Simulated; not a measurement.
# A Sr vacancy in perovskite SrTiO3, 39 atoms, charge −2, part 2 of 4

unnamed code, PAW. Earlier steps stand in the parts before.

## Step 3: HSE06 on the final geometry

File in.yaml:

```yaml
crystal:
  lattice:
    - [7.782821, 0.000000, 0.000000]
    - [0.000000, 7.782821, 0.000000]
    - [0.000000, 0.000000, 7.782821]
  atoms:
    - { symbol: Sr, position: [0.003678, 0.003360, 0.003609] }
    - { symbol: Sr, position: [0.001087, 0.005736, 0.503585] }
    - { symbol: Sr, position: [0.005852, 0.503616, 0.000815] }
    - { symbol: Sr, position: [0.005513, 0.504877, 0.504549] }
    - { symbol: Sr, position: [0.503815, 0.001015, 0.005830] }
    - { symbol: Sr, position: [0.504690, 0.005296, 0.504988] }
    - { symbol: Sr, position: [0.504879, 0.504665, 0.005323] }
    - { symbol: Ti, position: [0.257224, 0.257179, 0.257134] }
    - { symbol: Ti, position: [0.257710, 0.258920, 0.751840] }
    - { symbol: Ti, position: [0.258807, 0.751936, 0.257421] }
    - { symbol: Ti, position: [0.258616, 0.753810, 0.751997] }
    - { symbol: Ti, position: [0.751962, 0.257635, 0.258965] }
    - { symbol: Ti, position: [0.752185, 0.258683, 0.753918] }
    - { symbol: Ti, position: [0.753702, 0.752024, 0.258628] }
    - { symbol: Ti, position: [0.753162, 0.753214, 0.753008] }
    - { symbol: O, position: [0.232557, 0.259270, 0.996133] }
    - { symbol: O, position: [0.254241, 0.225182, 0.496580] }
    - { symbol: O, position: [0.261314, 0.731877, 0.996617] }
    - { symbol: O, position: [0.226797, 0.765313, 0.497146] }
    - { symbol: O, position: [0.761155, 0.228865, 0.996334] }
    - { symbol: O, position: [0.740928, 0.254150, 0.497254] }
    - { symbol: O, position: [0.733846, 0.763488, 0.996945] }
    - { symbol: O, position: [0.770968, 0.738858, 0.497682] }
    - { symbol: O, position: [0.996361, 0.231957, 0.258658] }
    - { symbol: O, position: [0.996901, 0.261647, 0.732526] }
    - { symbol: O, position: [0.996549, 0.761024, 0.230027] }
    - { symbol: O, position: [0.997145, 0.732966, 0.762452] }
    - { symbol: O, position: [0.496806, 0.254118, 0.225850] }
    - { symbol: O, position: [0.497419, 0.226016, 0.764703] }
    - { symbol: O, position: [0.497365, 0.740372, 0.253110] }
    - { symbol: O, position: [0.497847, 0.771088, 0.739969] }
    - { symbol: O, position: [0.259057, 0.996074, 0.231612] }
    - { symbol: O, position: [0.229744, 0.996290, 0.761561] }
    - { symbol: O, position: [0.225782, 0.496522, 0.254543] }
    - { symbol: O, position: [0.253883, 0.497150, 0.739999] }
    - { symbol: O, position: [0.732522, 0.996569, 0.262325] }
    - { symbol: O, position: [0.763136, 0.996839, 0.732508] }
    - { symbol: O, position: [0.765024, 0.497075, 0.225619] }
    - { symbol: O, position: [0.739719, 0.497597, 0.771835] }
  symmetry: { detect: false }
kpoints:
  mp_grid: { grid: [1, 1, 1], shift: [0.25, 0.25, 0.25] }
hamiltonian:
  xc: hse06
total_charge: -2
scf:
  occupations: { method: fermi_dirac, width: 0.01 }
output:
  forces: true
  eigenvalues: true
  populations: true
  charged_corrections: { epsilon: 300 }
  eigenstates: { kpoints: [[0.25, 0.25, 0.25]], e_range: [-6.0, 6.0], localisation: true }
```

Launch:

```sh
> dft run in.yaml --threads 4 --pin off --max-ram 42750MiB --runs-dir r --events-out ev --progress --plain --backend cuda --devices 0, --max-vram 37GiB
```

Output:

```text
Pseudopotentials: kind: paw
Functional definition: HSE06
  parameter a = 0.25
  parameter omega = 0.11/bohr
  exchange = pbe_x - a*pbe_x_sr(omega) + a*exact_x_sr(omega)
  correlation = pbe_c
Crystal: 39 atoms, lattice volume = 471.423 Å³
Basis set: ecut = 420 eV, 9171 PW (Γ), exchange–correlation on 108×108×108 points (8 copies of the dense FFT grid, shifted against one another)
Bands: 195, of which v1, the nominal top of the filled ones, is band 156 counted from 1 (155 counted from 0)
Symmetry: 1 space group operations
k-points: 1
Non-local potential: Sr, projectors of the file, l = 0: 3, l = 1: 2, l = 2: 2
Non-local potential: Ti, projectors of the file, l = 0: 3, l = 1: 2, l = 2: 3, l = 3: 1
Non-local potential: O, projectors of the file, l = 0: 2, l = 1: 2, l = 2: 1
PAW form: soft (Blöchl's): semilocal exchange-correlation on the pseudo side does not see the compensation charge
PAW frozen core: Sr, regenerated for the run's functional, and the local potential with it (the file was generated under x = pbe(κ = 0.804, μ = 0.2195149727645171), c = pbe(β = 0.06672455060314922))
PAW frozen core: Ti, regenerated for the run's functional, and the local potential with it (the file was generated under x = pbe(κ = 0.804, μ = 0.2195149727645171), c = pbe(β = 0.06672455060314922))
PAW frozen core: O, regenerated for the run's functional, and the local potential with it (the file was generated under x = pbe(κ = 0.804, μ = 0.2195149727645171), c = pbe(β = 0.06672455060314922))
PAW one-centre angular grid: Sr, 110 points (default); XC on 64 Gauss nodes
PAW one-centre angular grid: Ti, 590 points (default); XC on 64 Gauss nodes
PAW one-centre angular grid: O, 110 points (default); XC on 96 Gauss nodes
Initial density: superposition of atomic densities (neutral atoms scaled as one to the charged cell's electrons: chi_scale 0, normalization atom), corrected by the library's trained network
Initial wavefunctions: pseudopotential atomic-orbital guess
Functional: x = pbe(κ = 0.804, μ = 0.2195149727645171), c = pbe(β = 0.06672455060314922), warm-up for x = pbe(κ = 0.804, μ = 0.2195149727645171) + 0.25 (exact − pbe) at short range (hse, ω = 0.20786987370883472 Å⁻¹), c = pbe(β = 0.06672455060314922); HSE06 as pw.x's `hse` composes it (authors' and Libxc's form: `xc: wpbeh`)
SCF iter   1: F=—  HF=-58465.236633 eV  |F-HF|=—  |Δ(HF+E_count)|=         —  Δρ=1.16e-2  dr2=6.56e-1  ethr=1.77e-3  ⟨swp⟩=17.0  Hψ=899  notcnv=0
preconditioner: auto → none  [insulator: Δε(μ)=3.082 eV  Ē_g=12.175 eV  σ=0.010 eV  W_gap=1.00  n_scr=122 (ndim 8)  ℏωp=26.2 eV  f_vac=0.034  D(μ)=0.00/eV (n_scr^D=0)]
SCF iter   2: F=—  HF=-58465.123942 eV  |F-HF|=—  |Δ(HF+E_count)|=   1.13e-1  Δρ=9.51e-3  dr2=5.04e-1  ethr=2.10e-4  ⟨swp⟩=8.0  Hψ=599  notcnv=0  defer=1
SCF iter   3: F=—  HF=-58465.049661 eV  |F-HF|=—  |Δ(HF+E_count)|=   7.43e-2  Δρ=3.85e-3  dr2=7.95e-2  ethr=1.62e-4  ⟨swp⟩=7.0  Hψ=493  notcnv=0  defer=1
iter 4 solved again at ethr=1.44e-6 eV; its pass at ethr=2.55e-5 eV (dr2=4.50e-3 eV) is discarded
SCF iter   4: F=—  HF=-58465.037306 eV  |F-HF|=—  |Δ(HF+E_count)|=   1.24e-2  Δρ=9.96e-4  dr2=4.50e-3  ethr=1.44e-6  ⟨swp⟩=7.0  Hψ=900  notcnv=0  defer=2
SCF iter   5: F=—  HF=-58465.038848 eV  |F-HF|=—  |Δ(HF+E_count)|=   1.54e-3  Δρ=6.53e-4  dr2=3.57e-3  ethr=1.44e-6  ⟨swp⟩=7.0  Hψ=578  notcnv=0  defer=1
SCF iter   6: F=-58465.038382 eV  HF=-58465.038493 eV  |F-HF|=1.11e-4  |Δ(HF+E_count)|=   3.55e-4  Δρ=2.45e-4  dr2=2.82e-4  ethr=1.14e-6  ⟨swp⟩=8.0  Hψ=474  notcnv=0  defer=1
SCF 1 stopped early in 6 iterations: F = -58465.038382 eV  dr2 = 2.82e-4
Initial density: handed on by an earlier stage of this run
Initial wavefunctions: those handed on with the density
Functional: x = pbe(κ = 0.804, μ = 0.2195149727645171) + 0.25 (exact − pbe) at short range (hse, ω = 0.20786987370883472 Å⁻¹), c = pbe(β = 0.06672455060314922); HSE06 as pw.x's `hse` composes it (authors' and Libxc's form: `xc: wpbeh`)
Exchange kernel: α = 0.2500, screened, ω = 0.2079 Å⁻¹, Wigner–Seitz truncation, v(0) = 760.8953 eV·Å³, q-mesh 1×1×1, nearest image of the exchange supercell L = 7.78 Å, pair-density grid 40×40×40, without the augmentation charges, whose exchange is taken in its separable form (sized by the pseudopotential files, 54×54×54 at the most)
Frozen-core exchange: fock
SCF iter   1: F=—  HF=-58477.317094 eV  |F-HF|=—  |Δ(HF+E_count)|=         —  Δρ=2.72e-2  dr2=5.18e0  ethr=9.04e-7  ⟨swp⟩=11.0  Hψ=1101  notcnv=0
preconditioner: auto → none  [insulator: Δε(μ)=5.241 eV  Ē_g=14.896 eV  σ=0.010 eV  W_gap=1.00  n_scr=122 (ndim 8)  ℏωp=26.2 eV  f_vac=0.033  D(μ)=0.00/eV (n_scr^D=0)]
SCF iter   2: F=—  HF=-58476.816038 eV  |F-HF|=—  |Δ(HF+E_count)|=   5.01e-1  Δρ=2.88e-2  dr2=4.19e0  ethr=9.04e-7  ⟨swp⟩=8.0  Hψ=1108  notcnv=0  defer=39
SCF iter   3: F=—  HF=-58475.968297 eV  |F-HF|=—  |Δ(HF+E_count)|=   8.48e-1  Δρ=4.00e-3  dr2=9.64e-2  ethr=9.04e-7  ⟨swp⟩=9.0  Hψ=957  notcnv=0
SCF iter   4: F=—  HF=-58476.168925 eV  |F-HF|=—  |Δ(HF+E_count)|=   2.01e-1  Δρ=2.71e-3  dr2=4.65e-2  ethr=9.04e-7  ⟨swp⟩=6.0  Hψ=777  notcnv=0
SCF iter   5: F=—  HF=-58476.157777 eV  |F-HF|=—  |Δ(HF+E_count)|=   1.11e-2  Δρ=8.05e-4  dr2=1.69e-3  ethr=9.04e-7  ⟨swp⟩=5.0  Hψ=704  notcnv=0
SCF iter   6: F=—  HF=-58476.160385 eV  |F-HF|=—  |Δ(HF+E_count)|=   2.61e-3  Δρ=6.37e-4  dr2=1.99e-3  ethr=4.77e-7  ⟨swp⟩=6.0  Hψ=636  notcnv=0
SCF iter   7: F=—  HF=-58476.159997 eV  |F-HF|=—  |Δ(HF+E_count)|=   3.89e-4  Δρ=2.19e-4  dr2=3.73e-4  ethr=4.77e-7  ⟨swp⟩=5.0  Hψ=553  notcnv=0
SCF iter   8: F=-58476.159898 eV  HF=-58476.159918 eV  |F-HF|=2.01e-5  |Δ(HF+E_count)|=   7.82e-5  Δρ=6.28e-5  dr2=3.54e-5  ethr=1.15e-7  ⟨swp⟩=3.0  Hψ=365  notcnv=0
SCF 2 stopped early in 8 iterations: F = -58476.159898 eV  dr2 = 3.54e-5
  Residual-converged pass: ⟨swp⟩=5.0  Hψ=651  notcnv=0  max |occ|·‖R‖ = 5.9e-6 eV (tolerance 6.7e-6 eV)  dr2=3.20e-5  dr2_onsite=1.34e-6  max |Δocc| = 0.0e0
hybrid outer 1: dexx = +2.340e-1 eV, tail = 3.72e-4 eV
SCF iter   1: F=—  HF=-58476.154968 eV  |F-HF|=—  |Δ(HF+E_count)|=         —  Δρ=8.87e-5  dr2=3.14e-5  ethr=5.95e-7  ⟨swp⟩=7.0  Hψ=462  notcnv=0
preconditioner: auto → none  [insulator: Δε(μ)=4.465 eV  Ē_g=14.231 eV  σ=0.010 eV  W_gap=1.00  n_scr=122 (ndim 8)  ℏωp=26.2 eV  f_vac=0.033  D(μ)=0.00/eV (n_scr^D=0)]
SCF iter   2: F=—  HF=-58476.154963 eV  |F-HF|=—  |Δ(HF+E_count)|=   4.33e-6  Δρ=2.48e-5  dr2=2.74e-6  ethr=8.29e-9  ⟨swp⟩=3.0  Hψ=426  notcnv=0
SCF iter   3: F=—  HF=-58476.154972 eV  |F-HF|=—  |Δ(HF+E_count)|=   8.50e-6  Δρ=2.35e-5  dr2=2.99e-6  ethr=4.76e-10  ⟨swp⟩=6.0  Hψ=668  notcnv=0
SCF iter   4: F=—  HF=-58476.154971 eV  |F-HF|=—  |Δ(HF+E_count)|=   4.44e-7  Δρ=1.05e-5  dr2=1.02e-6  ethr=4.76e-10  ⟨swp⟩=4.0  Hψ=463  notcnv=0
SCF iter   5: F=—  HF=-58476.154971 eV  |F-HF|=—  |Δ(HF+E_count)|=   2.07e-7  Δρ=2.25e-6  dr2=3.80e-8  ethr=3.01e-10  ⟨swp⟩=3.0  Hψ=356  notcnv=0
SCF iter   6: F=-58476.154971 eV  HF=-58476.154971 eV  |F-HF|=1.08e-8  |Δ(HF+E_count)|=   1.36e-7  Δρ=1.95e-6  dr2=1.48e-8  ethr=9.15e-12  ⟨swp⟩=7.0  Hψ=665  notcnv=0
SCF 3 converged in 6 iterations: F = -58476.154971 eV  dr2 = 1.48e-8
  Residual-converged pass: ⟨swp⟩=2.0  Hψ=351  notcnv=0  max |occ|·‖R‖ = 1.6e-6 eV (tolerance 2.0e-6 eV)  dr2=1.48e-8  dr2_onsite=1.09e-9  max |Δocc| = 0.0e0
[... from here the SCF cycle lines were not kept, up to the last twenty ...]
hybrid outer 2: dexx = +9.119e-6 eV, tail = 9.00e-8 eV, Δε = 1.81e-3 eV (about 3.07e-5 eV left of the loop's levels), ΔF = 6.30e-3 eV/Å (tail 5.56e-4)
NSCF: frozen V_eff on 1 k-points
hybrid SCF converged: 2 outer / 14 inner (+6 warm-up), last move |dexx| = 9.12e-6 eV, tail = 9.00e-8 eV
Stability not checked: this state was not tested for a lower state beside it, because the functional holds exact exchange (a hybrid, or Hartree-Fock), whose exchange loop this test does not read (fock_operator; see scf.lower_state_search)
Free energy (F): -58476.154971 eV
Harris-Foulkes:  -58476.154971 eV  (|F-HF|=1.08e-8)
Internal energy: -58476.154971 eV  (E = F + TS)
E sigma→0 (E₀):  -58476.154971 eV
Fermi energy:    10.212479 eV
--- Per-component energies (eV) ---
  E_band       = -2460.454549
  E_kinetic    = 8194.940454
  E_local      = -19772.097419  (includes V_loc(G=0)·N_el)
  E_nonlocal   = 2536.275069
  E_hartree    = 7060.954524
  E_xc         = -3062.463758
  E_vxc        = -3539.133283  (∫ρ·V_xc dr)
  E_exx        = -955.026203  (= α·E_x^exact, valence–valence)
  E_paw        = -30826.935836  (= ΣΔE_a)
  E_vpaw       = -2092.353759  (= ΣTr[D̂ρ^β])
  E_aug_tail   = 0.059112  (compensation charges beyond the density's cutoff)
  E_ewald      = -21647.241468
  E_core_change = -4.619447  (= ΣΔE_core)
  E_smearing   = -0.000000  (= −TS)
  E_closure    = 0.000001  (closes the sum)
  E_deformation_potential = -39.363806  (in the stress; not in F)
  Σ components = -58476.154971   (vs F -58476.154971, Δ=-7.28e-12)
--- Forces (eV/Å), atoms counted from 1 ---
  atom   1  Sr    -0.00881381    -0.00395436    -0.00857602
  atom   2  Sr    -0.00359288    -0.01258529    -0.00957413
  atom   3  Sr    -0.00956241    -0.00734168     0.00262532
  atom   4  Sr    -0.01592828    -0.01773402    -0.00711403
  atom   5  Sr    -0.00943860    -0.00143990    -0.01409809
  atom   6  Sr    -0.00887103    -0.01324721    -0.02004891
  atom   7  Sr    -0.01831599    -0.00924782    -0.01380907
  atom   8  Ti     0.05826755     0.05425591     0.05703044
  atom   9  Ti     0.05748250     0.07633697    -0.01658556
  atom  10  Ti     0.08387780    -0.01559093     0.06003829
  atom  11  Ti     0.07536175    -0.02331699    -0.02710889
  atom  12  Ti    -0.01412492     0.05041239     0.07566190
  atom  13  Ti    -0.02978606     0.06776552    -0.02379049
  atom  14  Ti    -0.01627316    -0.02923807     0.07809548
  atom  15  Ti    -0.01098965    -0.01788270    -0.01392457
  atom  16  O      0.06976390     0.00681602    -0.06740910
  atom  17  O      0.01049684     0.08721058    -0.07793002
  atom  18  O      0.00337981     0.07188488    -0.06753152
  atom  19  O      0.08125735     0.00062957    -0.07127387
  atom  20  O     -0.00524097     0.07972033    -0.08894839
  atom  21  O      0.04820627     0.02036035    -0.11172531
  atom  22  O      0.05975586    -0.00746482    -0.09017546
  atom  23  O     -0.02336387     0.05651423    -0.10402417
  atom  24  O     -0.06952447     0.07337796     0.00885089
  atom  25  O     -0.07218212     0.00201228     0.07268955
  atom  26  O     -0.08888459    -0.00294807     0.07455803
  atom  27  O     -0.08913131     0.06444428    -0.00458496
  atom  28  O     -0.07640269     0.01173184     0.08368955
  atom  29  O     -0.07201021     0.08479101     0.00272411
  atom  30  O     -0.10554481     0.05131564     0.02037160
  atom  31  O     -0.09920163    -0.01809899     0.05286333
  atom  32  O      0.00468285    -0.06909606     0.07252186
  atom  33  O      0.07597751    -0.09110787    -0.00937675
  atom  34  O      0.08511216    -0.07637374     0.00861719
  atom  35  O      0.01946793    -0.10756099     0.05234429
  atom  36  O      0.06960518    -0.07059849    -0.00272375
  atom  37  O     -0.00764044    -0.09125213     0.06488769
  atom  38  O     -0.00007314    -0.06938498     0.08545433
  atom  39  O      0.05211151    -0.10419002    -0.02279471
  max |Σ_I F_I| component: 1.04e-4 eV/Å
--- Charged-cell corrections in eV (Makov–Payne, q = -2.000 e, ε = 300.000) ---
  F (periodic)     = -58476.154971  (uncorrected; the corrections below are reported, never added to it)
  E_corr1          = +0.034997  (monopole, q²α_M/2εL)
  F Makov-Payne    = -58476.119975  (F + E_corr1; no measured alignment; for a localised charge, not one spread in a band: unchecked)
--- Band table (eV) ---
  k-point 0: bands = ["-52.3923", "-52.3832", "-52.3646", "-52.3637", "-52.3622", "-52.3617", "-52.3595", "-52.3588", "-27.0970", "-27.0961", "-27.0839", "-27.0832", "-27.0713", "-27.0658", "-27.0649", "-27.0645", "-27.0559", "-27.0552", "-27.0544", "-27.0446", "-27.0242", "-27.0231", "-27.0205", "-27.0158", "-27.0151", "-27.0134", "-27.0032", "-27.0024", "-27.0014", "-26.9885", "-26.9874", "-26.9796", "-26.4135", "-26.4067", "-26.4061", "-26.2418", "-26.1593", "-26.1576", "-26.1569", "-10.8199", "-10.7928", "-10.7868", "-10.7831", "-10.3848", "-10.3636", "-10.3048", "-9.9235", "-9.8684", "-9.8614", "-9.8387", "-9.8264", "-9.8109", "-9.7366", "-9.7302", "-9.6975", "-9.6743", "-9.6286", "-9.6179", "-9.6057", "-9.5883", "-9.5688", "-9.4945", "-9.4872", "-7.2295", "-7.2204", "-7.1349", "-7.1218", "-7.1167", "-7.0877", "-7.0677", "-7.0324", "-7.0007", "-6.9335", "-6.9324", "-6.8936", "-6.8636", "-6.8309", "-6.7682", "-6.7402", "-6.6970", "-6.6794", "-6.6366", "-6.6133", "-6.5608", "3.4940", "3.5060", "3.5144", "3.5453", "3.6309", "3.6684", "3.6774", "3.7835", "3.8373", "3.9625", "3.9676", "3.9839", "4.0142", "4.0232", "4.0505", "4.2240", "4.4321", "4.4547", "4.5574", "4.5587", "4.5767", "4.7623", "4.7700", "4.8180", "4.8958", "4.9184", "4.9384", "4.9893", "5.0500", "5.0798", "5.1070", "5.1392", "5.2105", "5.2545", "5.2740", "5.2987", "5.4199", "5.4973", "5.5154", "5.8574", "5.8621", "5.9971", "6.2346", "6.2886", "6.4255", "6.4671", "6.6363", "6.6854", "6.7596", "6.8062", "6.8856", "6.8951", "6.8962", "6.9385", "6.9587", "6.9737", "6.9791", "7.0653", "7.0742", "7.0754", "7.1143", "7.2111", "7.2341", "7.2353", "7.3444", "7.3472", "7.7757", "7.7937", "7.8782", "7.9062", "7.9446", "7.9807", "12.4456", "12.4637", "12.4918", "12.5283", "12.5323", "12.6403", "13.4110", "13.4133", "13.4412", "13.4866", "13.4956", "13.5206", "13.6319", "13.6360", "13.6406", "13.6532", "13.6949", "13.7340", "14.0297", "14.0600", "14.0636", "14.1461", "14.1957", "14.2305", "15.0306", "15.0349", "15.0372", "15.0676", "15.0826", "15.6775", "15.7290", "15.7686", "16.4444", "16.4828", "16.5865", "16.6284", "16.6307", "16.9865", "17.4043"]
--- Löwdin populations: 39 sites ---
  site symbol       q [e]
     0     Sr      8.2699
     1     Sr      8.2713
     2     Sr      8.2713
     3     Sr      8.2635
     4     Sr      8.2713
     5     Sr      8.2635
     6     Sr      8.2635
     7     Ti     10.6339
     8     Ti     10.6392
     9     Ti     10.6389
    10     Ti     10.6398
    11     Ti     10.6390
    12     Ti     10.6398
    13     Ti     10.6396
    14     Ti     10.6371
    15      O      6.9705
    16      O      6.9235
    17      O      6.9712
    18      O      6.9274
    19      O      6.9710
    20      O      6.8868
    21      O      6.9707
    22      O      6.9037
    23      O      6.9712
    24      O      6.9711
    25      O      6.9711
    26      O      6.9709
    27      O      6.9228
    28      O      6.9279
    29      O      6.8883
    30      O      6.9047
    31      O      6.9707
    32      O      6.9706
    33      O      6.9222
    34      O      6.8869
    35      O      6.9710
    36      O      6.9703
    37      O      6.9278
    38      O      6.9047
  spilling = 0.007825 (of n_electrons = 312.000000)
```

Run time: 11 s. Hardware: 1 × NVIDIA H100 80GB HBM3 with 4 threads of AMD EPYC 7R13, shared host; peak host memory 1.8 GiB.

Spacing of the frontier levels at the single k point (¼, ¼, ¼): 4.46 eV (7.981 to 12.446 eV). This point lies off Γ, so the spacing can exceed the gap by much.

Frontier states and how far they spread:

```csv
level (eV),spin,filling,atoms sharing it,main element,its share,largest atom
-0.07,both,2.00,24.9,O,0.97,–
-0.04,both,2.00,24.5,O,0.97,–
0.00,both,2.00,24.1,O,0.97,–
4.46,both,0.00,13.3,Ti,0.74,Ti8 (0.13)
4.48,both,0.00,12.9,Ti,0.75,Ti15 (0.14)
4.51,both,0.00,10.8,Ti,0.76,Ti8 (0.18)
4.55,both,0.00,10.3,Ti,0.76,Ti15 (0.19)
4.55,both,0.00,11.0,Ti,0.76,Ti15 (0.17)
```

The largest force by HSE06 is 0.12 eV/Å, on O21: the geometry is not this level's minimum.

(Part 2 of 4 ends here.)
